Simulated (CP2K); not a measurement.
**AlClF2 (SMILES [F][Al]([F])[Cl]): PM6**

Aim: the vertical ionisation energy of AlClF2 at PM6, from 2 runs. 

The results are computed with CP2K 2026.2.

3 further runs of the same task are left out: 1 that didn't finish, 2 set aside as unsound or not needed.

### Step 1. The structure to begin with

The species is AlClF2 (4 atoms), meant as a singlet with charge 0. As SMILES, `[F][Al]([F])[Cl]`. The shape comes from GFN2-xTB, which is rough for such elements, and wasn't checked as a minimum.

Bond lengths: F1–Al2 1.643 Å, Al2–F3 1.643 Å, Al2–Cl4 2.008 Å. Angles: F1–Al2–F3 112.9°, F1–Al2–Cl4 123.6°, F3–Al2–Cl4 123.5°.

### Step 2. The energy at PM6

molecule.inp

```
&FORCE_EVAL
 METHOD QUICKSTEP
 &DFT
  ! Quickstep
  &QS
   METHOD PM6
   EPS_DEFAULT 1.0E-10
   &SE
    &COULOMB
     CUTOFF [angstrom] 50
     RC_RANGE [angstrom] 0
    &END COULOMB
    &EXCHANGE
     CUTOFF [angstrom] 50
     RC_RANGE [angstrom] 0
    &END EXCHANGE
   &END SE
  &END QS
  &POISSON
   PERIODIC NONE
   POISSON_SOLVER ANALYTIC
  &END POISSON
  &SCF
   SCF_GUESS ATOMIC
   EPS_SCF 1.0E-07
   MAX_SCF 150
   &DIAGONALIZATION
    ALGORITHM STANDARD
   &END DIAGONALIZATION
   &MIXING
    METHOD DIRECT_P_MIXING
    ALPHA 0.4
   &END MIXING
  &END SCF
  ! extra output
  &PRINT
   &MOMENTS
    PERIODIC F
    REFERENCE COM
    MAX_MOMENT 1
   &END MOMENTS
   &MO ON
    ENERGIES T
    OCCUPATION_NUMBERS T
    NDIGITS 6
    &EACH
     QS_SCF 0
    &END EACH
    ADD_LAST NUMERIC
   &END MO
   &HIRSHFELD OFF
   &END HIRSHFELD
  &END PRINT
 &END DFT
 &SUBSYS
  ! vacuum box
  &CELL
   ABC 14.3 14.6 14.2
   PERIODIC NONE
  &END CELL
  &COORD
   UNIT bohr
   F      1.9020282     1.2821036     2.1681395
   Al     0.0616618    -0.0453345     0.0480368
   F      0.5687509    -3.0943131    -0.2531477
   Cl    -2.5324598     1.8575441    -1.9630286
  &END COORD
  &TOPOLOGY
   &CENTER_COORDINATES
   &END CENTER_COORDINATES
  &END TOPOLOGY
 &END SUBSYS
&END FORCE_EVAL
&GLOBAL
 PROJECT_NAME molecule
 RUN_TYPE ENERGY
 PRINT_LEVEL MEDIUM
&END GLOBAL
```

The run is started by

```sh
$ OMP_NUM_THREADS=1 cp2k.psmp -i molecule.inp > molecule.out 2>&1
```

The log of the run:

```text
CP2K| version string:                                       CP2K version 2026.2
[...]
 GLOBAL| Method name                                                        CP2K
[...]
 GLOBAL| Run type                                                         ENERGY
[...]
                             - Atoms:                                          4
[...]
                             - Spherical basis functions:                     26
[...]
 Number of electrons:                                                         24
[...]
     1 P_Mix/Diag. 0.40E+00    0.0     0.55991549       -43.2523089849 -4.33E+01
[...]
    18 DIIS/Diag.  0.56E-07    0.0     0.00000008       -46.0859113241 -9.95E-14
  *** SCF run converged in    18 steps ***
  Core-core repulsion energy [eV]:                           1039.00934455104016
  Core Hamiltonian energy [eV]:                             -2120.20324605132782
  Two-electron integral energy [eV]:                         -345.73504384022618
  Electronic energy [eV]:                                   -2293.07076797144100
  Total energy [eV]:                                        -1254.06142342040084
  Atomic reference energy [eV]:                              1243.62900238354382
  Heat of formation [kcal/mol]:                              -240.57736338384981
[...]
 SE_DIPOLE| Moment [Debye]          0.64107635      -0.46979517       0.49576559
 SE_DIPOLE| Derivative [a.u.]       0.00000000       0.00000000       0.00000000
 ENERGY| Total FORCE_EVAL ( QS ) energy [hartree]            -46.085911324140469
[...]
```

It took 0.22 s on 1 thread of Arm Neoverse V2, shared host.

### Step 3. The doublet cation

molecule.inp

```
&global
    project molecule
    run_type ENERGY
    print_level MEDIUM
&end global

&force_eval
    method QUICKSTEP
    &dft
        charge 1
        multiplicity 2
        lsd T
        &qs
            method PM6
            eps_default 1.0E-10
            &se
                &coulomb
                    cutoff [angstrom] 50
                    rc_range [angstrom] 0
                &end coulomb
                &exchange
                    cutoff [angstrom] 50
                    rc_range [angstrom] 0
                &end exchange
            &end se
        &end qs
        &poisson
            periodic NONE
            poisson_solver ANALYTIC
        &end poisson
        &scf
            scf_guess ATOMIC
            eps_scf 1.0E-07
            max_scf 80
            added_mos 4
            &diagonalization
                algorithm STANDARD
            &end diagonalization
            &mixing
                method DIRECT_P_MIXING
                alpha 0.4
            &end mixing
        &end scf
        &print
            &moments
                periodic F
                reference COM
                max_moment 1
            &end moments
            &mo ON
                energies T
                occupation_numbers T
                ndigits 6
                &each
                    qs_scf 0
                &end each
                add_last NUMERIC
            &end mo
            &hirshfeld OFF
            &end hirshfeld
        &end print
    &end dft
    &subsys
        &cell
            abc 14.3 14.6 14.2
            periodic NONE
        &end cell
        &coord
            UNIT bohr
            F      1.9020282     1.2821036     2.1681395
            Al     0.0616618    -0.0453345     0.0480368
            F      0.5687509    -3.0943131    -0.2531477
            Cl    -2.5324598     1.8575441    -1.9630286
        &end coord
        &topology
            &center_coordinates
            &end center_coordinates
        &end topology
    &end subsys
&end force_eval
```

The run is started by

```sh
$ OMP_NUM_THREADS=1 cp2k.psmp molecule.inp > molecule.out
```

The log of the run:

```text
CP2K| version string:                                       CP2K version 2026.2
[...]
 GLOBAL| Method name                                                        CP2K
[...]
 GLOBAL| Run type                                                         ENERGY
[...]
                             - Atoms:                                          4
[...]
                             - Spherical basis functions:                     26
[...]
 Number of electrons:                                                         12
[...]
     1 P_Mix/Diag. 0.40E+00    0.0     0.65885911       -44.1629037725 -4.42E+01
[...]
    20 DIIS/Diag.  0.30E-07    0.0     0.00000004       -45.6484324724  1.42E-14
  *** SCF run converged in    20 steps ***
  Core-core repulsion energy [eV]:                           1039.00934455104016
  Core Hamiltonian energy [eV]:                             -2058.09349670467782
  Two-electron integral energy [eV]:                         -446.14573260601588
  Electronic energy [eV]:                                   -2281.16636300768550
  Total energy [eV]:                                        -1242.15701845664535
  Atomic reference energy [eV]:                              1243.62900238354382
  Heat of formation [kcal/mol]:                                33.94475844346917
[...]
 SE_DIPOLE| Moment [Debye]          4.62900421      -3.39492299       3.58707161
 SE_DIPOLE| Derivative [a.u.]       0.00000000       0.00000000       0.00000000
 ENERGY| Total FORCE_EVAL ( QS ) energy [hartree]            -45.648432472402931
[...]
```

Run time: 0.24 s. Hardware: 1 thread of Arm Neoverse V2, shared host.

### Step 4. Results

At PM6:

| quantity | value |
| --- | --- |
| singlet AlClF2: total energy | -46.08591 Eh |
| singlet AlClF2: dipole moment | 0.94 D |
| singlet AlClF2: HOMO energy | -12.10 eV |
| singlet AlClF2: heat of formation | -240.6 kcal/mol |
| doublet cation: total energy | -45.64843 Eh |
| doublet cation: HOMO energy (highest over α and β) | -19.15 eV |
| doublet cation: LUMO energy (lowest over α and β) | -11.72 eV |
| doublet cation: heat of formation | 33.9 kcal/mol |
| vertical ionisation energy (to the doublet cation) | 11.904 eV |

The vertical ionisation energy comes to 11.90 eV (1149 kJ/mol).
